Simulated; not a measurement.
# NaRhAu2: a single point and what it writes

Aim: for NaRhAu2, a known structure type filled with other elements, at an estimated volume, find its forces and stress, its levels, and how its atoms share the electrons. The atoms and the cell stay fixed.

Method: DFT, PBEsol, no spin polarisation, plane waves, PAW.

### Step 1. The structure

The structure is trigonal, space group R-3m (No. 166). Conventional cell: a = 3.481 Å, b = 3.481 Å, c = 17.453 Å, α = 90.00°, β = 90.00°, γ = 120.00°. Na (site symmetry -3m) has 6 Au at 2.65 Å as nearest neighbours. Au (site symmetry 3m) has 3 Rh at 2.33 Å and 3 Na at 2.65 Å as nearest neighbours. Around Rh (site symmetry -3m) lie 6 Au at 2.33 Å.

Coordinates:

```xyz
4
Lattice="3.4812 0.0000 0.0000 -1.7406 3.0148 0.0000 0.0000 -2.0099 5.8177" Properties=species:S:1:pos:R:3 pbc="T T T"
Na    0.0000    0.0000    0.0000
Au    0.0000    0.0000    4.0840
Au    1.7406    1.0049    1.7337
Rh    1.7406   -1.0049    2.9088
```

It is a restart: the density comes from an earlier run on this cell.

### Step 2. The run

input.yaml

```yaml
crystal:
  lattice:
    - [3.48118, 0.0, 0.0]
    - [-1.74059, 3.014793, 0.0]
    - [0.0, -2.009858, 5.817698]
  atoms:
    - { symbol: Na, position: [0.0, 0.0, 0.0] }
    - { symbol: Au, position: [0.234, 0.468, 0.702] }
    - { symbol: Au, position: [0.766, 0.532, 0.298] }
    - { symbol: Rh, position: [0.5, 0.0, 0.5] }
  symmetry: { tolerance: 0.0003 }
kpoints:
  mp_grid: { grid: [10, 10, 10], shift: [0, 0, 0] }
magnetization:
  spin_polarized: false
scf:
  occupations: { method: cold, width: 0.1561 }
  lower_state_search: "off"
  max_iter: 200
hamiltonian:
  pseudopotentials: { kind: paw }
  xc: pbesol
basis:
  ecutwfc: 420
  fft_grid_basis: typed
output:
  forces: true
  stress: true
  eigenvalues: true
  bader: true
  populations: true
  elf: true
  write_potential: true
  volumetric_format: npy
  dos:
    e_range: [-12, 8]
    de: 0.05
    projected: { site_lists: { Au: [Au], Na: [Na], Rh: [Rh] } }
checkpoint:
  read: saved_state
```

The program printed:

```text
Warning: crystal.lattice misses the space group found at crystal.symmetry.tolerance 3.0e-4 in a digit that the deck types, which is why this is a warning: making the lattice exact moves one of its numbers by a whole unit of that number's last typed decimal, or more. The operation that it misses by the most changes a squared length by the fraction 1.95e-6. The run uses the lattice that is a stretch of the typed one, with no rotation, onto the one that keeps every operation to a double's rounding (on a very oblique basis the stretch itself rounds by more); the deck's lattice vector that moved farthest moved by 1.86e-6 Å. To run the lattice as typed, set crystal.symmetry.tolerance under 1.94e-6, the least fraction by which an operation that the lattice misses changes a squared length (the same key also sets how far an atom may lie from its image, so lowering it can lose operations that the atoms keep only within it), or set crystal.symmetry.detect: false (a key that needs symmetry detection or time reversal refuses this as the deck is read). crystal.lattice made exact, in Å and degrees: [[3.481181550101345, 0.0, 0.0], [-1.7405907750506724, 3.014791657573277, -1.0364205865073214e-6], [0.0, -2.0098591050492964, 5.817698690948089]]. Pasted over the deck's crystal.lattice, beside positions in fractional coordinates, it runs the same cell (given as lengths and angles, that cell in the form's own orientation, a rigid turn of the misfit's size from the one run here, for which a checkpoint.post_process_only pass over this run's state can be refused: where this run relaxes nothing, give such a pass this deck's own crystal.lattice, as typed; behind a relaxation, as crystal.lattice, the state's own cell, identity.cell in its checkpoint.json), and a matrix so pasted ends this notice, except on a very skew basis of the lattice, where the rounding of the pasted numbers themselves can read as a misfit: the cell is then moved again, and that move is told again. The lattice as run is in this notice's lattice.as_run_ang field (Run.prep()["deck_notices"] in Python, the deck_notice line of an events file, deck_notices of dft run --dry-run=json, or deck_notices in record.json in the deck's checkpoint.write directory).
Warning: checkpoint.read: basis.xc_grid differs: saved 1, current 2 (points along each axis for each point of the dense box; where the key is left out runs that use forces, runs that use the stress, dielectric runs by a finite field, finite-displacement phonons, runs of phonons.displacement_patterns under a GGA or a meta-GGA, phonons by method: dfpt, dielectric runs by the response, runs on support functions, runs on PAW files under a meta-GGA or a hybrid on one, runs at kind: all_electron or under a hybrid on a GGA, runs under a text's formulas of a gradient, and runs on PAW files that evaluate rPW86 or Becke's exchange or LYP's correlation can take a finer level, which can go by the root key accuracy; a number is taken as typed: the saved number, typed, holds this deck to the state's level, where the deck is accepted there); the SCF iterates at this deck's level from the saved density; a trajectory continued from that state goes on on another energy surface; basis.xc_grid: 1, typed and accepted, keeps it on the saved one
Warning: RAYON_NUM_THREADS=1 ignored (pool sized by the plan → 1); use --threads N
Engine: dft, aarch64-unknown-linux-gnu
Pseudopotentials: kind: paw
Pseudopotential: Na, paw, valence charge 9, recommended cutoff 420 eV (normal), Na.paw
Pseudopotential: Au, paw, valence charge 19, recommended cutoff 420 eV (normal), Au.paw
Pseudopotential: Rh, paw, valence charge 17, recommended cutoff 420 eV (normal), Rh.paw
Functional definition: PBEsol
  exchange = pbesol_x
  correlation = pbesol_c
Crystal: 4 atoms, lattice volume = 61.057 Å³
Basis set: ecut = 420 eV, 1207 PW (Γ), exchange–correlation on 48×48×90 points (8 copies of the dense FFT grid, shifted against one another)
Bands: 39, of which v1, the nominal top of the filled ones, is band 32 counted from 1 (31 counted from 0)
Symmetry: 12 space group operations
Space group: R-3m (ITA 166), of the structure as read, at distance tolerance 1.2e-3 Å
k-points: 116 of 1000
Non-local potential: Na, projectors of the file, l = 0: 3, l = 1: 2, l = 2: 1
Non-local potential: Au, projectors of the file, l = 0: 3, l = 1: 2, l = 2: 2, l = 3: 1
Non-local potential: Rh, projectors of the file, l = 0: 3, l = 1: 2, l = 2: 2, l = 3: 1
PAW form: soft (Blöchl's): semilocal exchange-correlation on the pseudo side does not see the compensation charge
PAW frozen core: Na, regenerated for the run's functional, and the local potential with it (the file was generated under x = pbe(κ = 0.804, μ = 0.2195149727645171), c = pbe(β = 0.06672455060314922))
PAW frozen core: Au, regenerated for the run's functional, and the local potential with it (the file was generated under x = pbe(κ = 0.804, μ = 0.2195149727645171), c = pbe(β = 0.06672455060314922))
PAW frozen core: Rh, regenerated for the run's functional, and the local potential with it (the file was generated under x = pbe(κ = 0.804, μ = 0.2195149727645171), c = pbe(β = 0.06672455060314922))
PAW one-centre angular grid: Na, 110 points (default); XC on 64 Gauss nodes
PAW one-centre angular grid: Au, 590 points (default); XC on 64 Gauss nodes
PAW one-centre angular grid: Rh, 590 points (default); XC on 64 Gauss nodes
Initial density: read from a saved state, or passed on in memory by an earlier SCF of this step, an earlier step, the calling program or the single point that the run made first
Initial wavefunctions: pseudopotential atomic-orbital guess
Functional: x = pbesol(κ = 0.804, μ = 0.12345679012345678), c = pbesol(β = 0.046)
iter 1 solved again at ethr=2.18e-6 eV; its pass at ethr=3.10e-3 eV (dr2=1.39e-3 eV) is discarded
SCF iter   1: F=—  HF=-33823.473118 eV  |F-HF|=—  |Δ(HF+E_count)|=         —  Δρ=5.04e-3  dr2=1.05e-3  ethr=2.18e-6  ⟨swp⟩=3.0  Hψ=25653  notcnv=0
preconditioner: auto → Kerker (q_TF=auto, 2.750 Å⁻¹)  [metal: Δε(μ)=0.003 eV  Ē_g=12.994 eV  σ=0.156 eV  W_gap=0.01  n_scr=22 (ndim 8)  ℏωp=29.3 eV  f_vac=0.000  D(μ)=3.23/eV (n_scr^D=28)]
SCF iter   2: F=—  HF=-33823.476524 eV  |F-HF|=—  |Δ(HF+E_count)|=   3.41e-3  S|Δr|=    0.00e0  Δρ=2.59e-3  dr2=2.89e-4  ethr=1.65e-6  ⟨swp⟩=1.0  Hψ=4524  notcnv=0
SCF iter   3: F=—  HF=-33823.477839 eV  |F-HF|=—  |Δ(HF+E_count)|=   1.32e-3  S|Δr|=    0.00e0  Δρ=1.04e-4  dr2=7.36e-6  ethr=4.52e-7  ⟨swp⟩=2.0  Hψ=6718  notcnv=0
SCF iter   4: F=—  HF=-33823.477860 eV  |F-HF|=—  |Δ(HF+E_count)|=   2.10e-5  S|Δr|=    0.00e0  Δρ=4.36e-5  dr2=2.55e-6  ethr=1.15e-8  ⟨swp⟩=1.2  Hψ=4623  notcnv=0
SCF iter   5: F=—  HF=-33823.477860 eV  |F-HF|=—  |Δ(HF+E_count)|=   4.53e-7  S|Δr|=    0.00e0  Δρ=1.68e-5  dr2=3.20e-7  ethr=3.99e-9  ⟨swp⟩=1.1  Hψ=4541  notcnv=0
SCF iter   6: F=-33823.477860 eV  HF=-33823.477860 eV  |F-HF|=2.89e-8  |Δ(HF+E_count)|=   6.59e-8  S|Δr|=    0.00e0  Δρ=6.86e-6  dr2=3.93e-8  ethr=1.56e-10  ⟨swp⟩=8.5  Hψ=26976  notcnv=0
SCF 1 converged in 6 iterations: F = -33823.477860 eV  dr2 = 3.93e-8
SCF converged after 6 iterations
Stability not checked: this state was not tested for a lower state beside it, because cold or Methfessel-Paxton smearing, or corrected tetrahedra, fill the levels in a way that the test cannot read (fill_not_monotonic; see scf.lower_state_search)
Free energy (F): -33823.477860 eV
Harris-Foulkes:  -33823.477860 eV  (|F-HF|=2.89e-8)
Internal energy: -33823.482789 eV  (E = F + TS)
E sigma→0 (E₀):  -33823.479503 eV
Entropy (-TS):   0.004929 eV (1.232 meV/atom)
Fermi energy:    18.317450 eV
--- Per-component energies (eV) ---
  E_band       = -763.402530
  E_kinetic    = 1936.129686
  E_local      = -7660.453030  (includes V_loc(G=0)·N_el)
  E_nonlocal   = 631.988029
  E_hartree    = 3131.743842
  E_xc         = -721.871675
  E_vxc        = -889.750865  (∫ρ·V_xc dr)
  E_paw        = -22912.980594  (= ΣΔE_a)
  E_vpaw       = -1044.821176  (= ΣTr[D̂ρ^β])
  E_aug_tail   = 0.003628  (compensation charges beyond the density's cutoff)
  E_ewald      = -8228.992526
  E_core_change = 0.949852  (= ΣΔE_core)
  E_smearing   = 0.004929  (= −TS)
  E_closure    = 0.000000  (closes the sum)
  Σ components = -33823.477860   (vs F -33823.477860, Δ=0.00e0)
--- Forces (eV/Å), atoms counted from 1 ---
  atom   1  Na     0.00000000    -0.00000000     0.00000000
  atom   2  Au    -0.00000000     0.00000164     4.78226695
  atom   3  Au    -0.00000000    -0.00000164    -4.78226695
  atom   4  Rh     0.00000000    -0.00000000     0.00000000
  max |Σ_I F_I| component: 5.55e-17 eV/Å
--- Stress (GPa, compression-positive) ---
       66.727848      -0.000000       0.000000
        0.000000      66.727848      -0.000004
       -0.000000      -0.000004      54.122018
  P = ⅓ Tr σ = 62.5259 GPa (625.259 kbar)
--- Band table (eV; the first three rows and the last of 116) ---
  k-point 0: bands = ["-87.7508", "-87.7481", "-60.1178", "-39.2477", "-39.2477", "-39.2428", "-39.2428", "-39.1513", "-39.1120", "-33.0143", "-28.1884", "-28.1884", "-28.1521", "-5.1846", "-5.1118", "-5.1118", "9.2245", "11.0427", "11.0427", "11.4696", "11.4696", "11.8016", "12.1555", "13.0002", "13.0002", "14.3896", "14.3896", "15.0935", "16.3266", "17.8272", "17.8272", "18.8218", "18.8218", "19.7102", "28.4442", "29.6368", "29.6368", "29.9746", "30.0514"]
  k-point 1: bands = ["-87.7508", "-87.7481", "-60.1178", "-39.2477", "-39.2477", "-39.2428", "-39.2428", "-39.1511", "-39.1122", "-33.0143", "-28.1884", "-28.1884", "-28.1521", "-5.1848", "-5.1118", "-5.1118", "9.2602", "11.0455", "11.0455", "11.4721", "11.4721", "11.7913", "12.1505", "12.9996", "12.9996", "14.3731", "14.3731", "14.8116", "16.5208", "17.8415", "17.8415", "18.8238", "18.8238", "19.9221", "28.4710", "29.2663", "29.4954", "29.4954", "30.4386"]
  k-point 2: bands = ["-87.7508", "-87.7481", "-60.1178", "-39.2477", "-39.2477", "-39.2429", "-39.2429", "-39.1506", "-39.1127", "-33.0143", "-28.1884", "-28.1884", "-28.1521", "-5.1852", "-5.1119", "-5.1119", "9.3601", "11.0529", "11.0529", "11.4788", "11.4788", "11.7580", "12.1369", "12.9980", "12.9980", "14.2972", "14.3303", "14.3303", "16.8028", "17.8783", "17.8783", "18.8293", "18.8293", "20.5324", "28.0441", "28.6960", "29.2638", "29.2638", "30.6920"]
  k-point 115: bands = ["-87.7491", "-87.7488", "-60.1175", "-39.2683", "-39.2635", "-39.2525", "-39.2514", "-39.1384", "-39.1303", "-33.0102", "-28.1996", "-28.1940", "-28.1295", "-5.1718", "-5.1697", "-5.1553", "11.3668", "11.3762", "11.7476", "12.1841", "12.3363", "12.4591", "13.4343", "13.5668", "13.8478", "14.0208", "14.9197", "15.0963", "16.2150", "16.9861", "17.2631", "17.6026", "19.4026", "19.8672", "21.5934", "21.7840", "21.9713", "25.7930", "28.2153"]
--- Löwdin populations: 4 sites ---
  site symbol       q [e]
     0     Na      8.7460
     1     Au     18.7854
     2     Au     18.7854
     3     Rh     17.2608
  spilling = 0.006598 (of n_electrons = 64.000000)
--- Bader charges: 4 sites ---
  site symbol  charge [e]  shift [e]
     0     Na      0.7384     0.0007
     1     Au     -0.4318     0.0003
     2     Au     -0.4318     0.0003
     3     Rh      0.1252     0.0002
  estimated error of the sums over rays = 4.6e-4 e
```

It took 57 s on 1 thread, shared host; peak memory 0.46 GiB.

### Step 3. How far from equilibrium

The largest forces, with each atom's nearest neighbour:

```tsv
atom	force (eV/Å)	nearest	distance (Å)	direction
Au2	4.782	Rh4	2.33	(others are as near)
Au3	4.782	Rh4	2.33	(others are as near)
```

Diagonalising the stress gives 54.12, 66.73, 66.73 GPa, so P = 62.53 GPa (positive in compression).

### Step 4. Total and projected density of states

States per cell by energy window, from dos.tsv and pdos.tsv (tetrahedra; eV from the Fermi level):

```tsv
from	to	total	Au s	Au d	Rh d
-8.0	-7.0	3.58	0.32	1.99	1.02
-7.0	-6.0	5.60	0.37	3.68	1.33
-6.0	-5.0	5.17	0.25	4.07	0.65
-5.0	-4.0	5.40	0.18	4.70	0.28
-4.0	-3.0	3.27	0.34	2.37	0.38
-3.0	-2.0	1.80	0.27	0.50	0.88
-2.0	-1.0	2.72	0.22	0.77	1.50
-1.0	0.0	3.98	0.18	1.08	2.34
0.0	1.0	2.07	0.24	0.49	0.93
1.0	2.0	1.06	0.14	0.07	0.17
2.0	3.0	1.13	0.26	0.04	0.12
3.0	4.0	1.10	0.22	0.03	0.08
4.0	5.0	1.21	0.14	0.02	0.04
```

### Step 5. Atomic charges

Gathered by element (positive charge: electrons given up):

```tsv
element	atoms	Bader charge (e)	Bader volume (Å³)	Löwdin charge (e)
Na	1	+0.74	7.2	+0.25
Au	2	-0.43	20.6	+0.21
Rh	1	+0.13	12.6	-0.26
```

The Löwdin projection spills 0.7 % of the electrons and depends on the orbitals chosen; where it disagrees with Bader's partition, neither is an observable.

### Step 6. Real-space fields

Maps in the plane spanned by a and b at height 0.702 along c (axes of the input's cell), one cell: a runs left to right (11 points from zero), b bottom to top (11 points), 120° apart. Inside the augmentation spheres the fields are the smooth ones.

Valence density. Ten steps from '0' (0.10 e/Å³) to '9' (13.90 e/Å³), finer at the low end (step k begins (100^(k/10) - 1)/99 of the way up):
```
00012221000
00123321000
02356532000
24788742000
47999741001
68998631113
78987421124
67764222224
45432222223
22211222112
11111221111
```

ELF. Ten even steps from '0' (0.13) to '9' (0.76):
```
00112221100
01223322100
11345431100
13666631101
36898632112
57997521112
57875321123
56653211123
44432111123
22221111122
11111111111
```

Atoms within 0.2 Å of the plane, in fractions of a and b: Au at (0.23, 0.47).

Along short contacts, where the density is least:

```tsv
contact	length (Å)	minimum at (fraction)	density (e/Å³)	ELF
Au2–Rh4	2.328	0.53	0.765	0.25
Na1–Au2	2.654	0.40	0.153	0.04
```

```
fraction  Au2–Rh4  Na1–Au2
     0.2     7.99     3.85
     0.3     3.81    0.377
     0.4     1.29    0.153
     0.5    0.776    0.236
     0.6     1.05    0.607
     0.7     3.13     2.37
     0.8     7.42     6.71
```

(Smooth valence density in e/Å³ at fractions of each contact.)

### Step 7. Outcome

| quantity | value |
| --- | --- |
| largest force | 4.782 eV/Å on Au |
| pressure | 62.5 GPa |
| formation energy (elements from separate runs) | 1.33 eV/atom |
| character | metal |
| density of states, mean within 0.25 eV of the Fermi level | 3.8 per eV per cell |
| Bader charges | Na +0.74, Au -0.43, Rh +0.13 e |

The cell is metallic; within 0.25 eV of the Fermi level the density of states averages 3.8 per eV per cell, mostly Rh d (53 %) and Au d (27 %). Forces reach 4.8 eV/Å, so the geometry is far from rest and the levels are not those of the relaxed cell. Au feels the largest force, 4.78 eV/Å, so the positions are not relaxed. The geometry is far from any minimum; its shortest contact is 2.33 Å. By Bader's partition Na gives up most (+0.74 e) and Au takes most (-0.43 e). Set against separate runs on the elements (Na bcc, Au fcc, Rh fcc), it forms at 1.33 eV per atom, so at this geometry it is not bound against them.

Caveats: atoms or cell far from equilibrium; wide smearing.
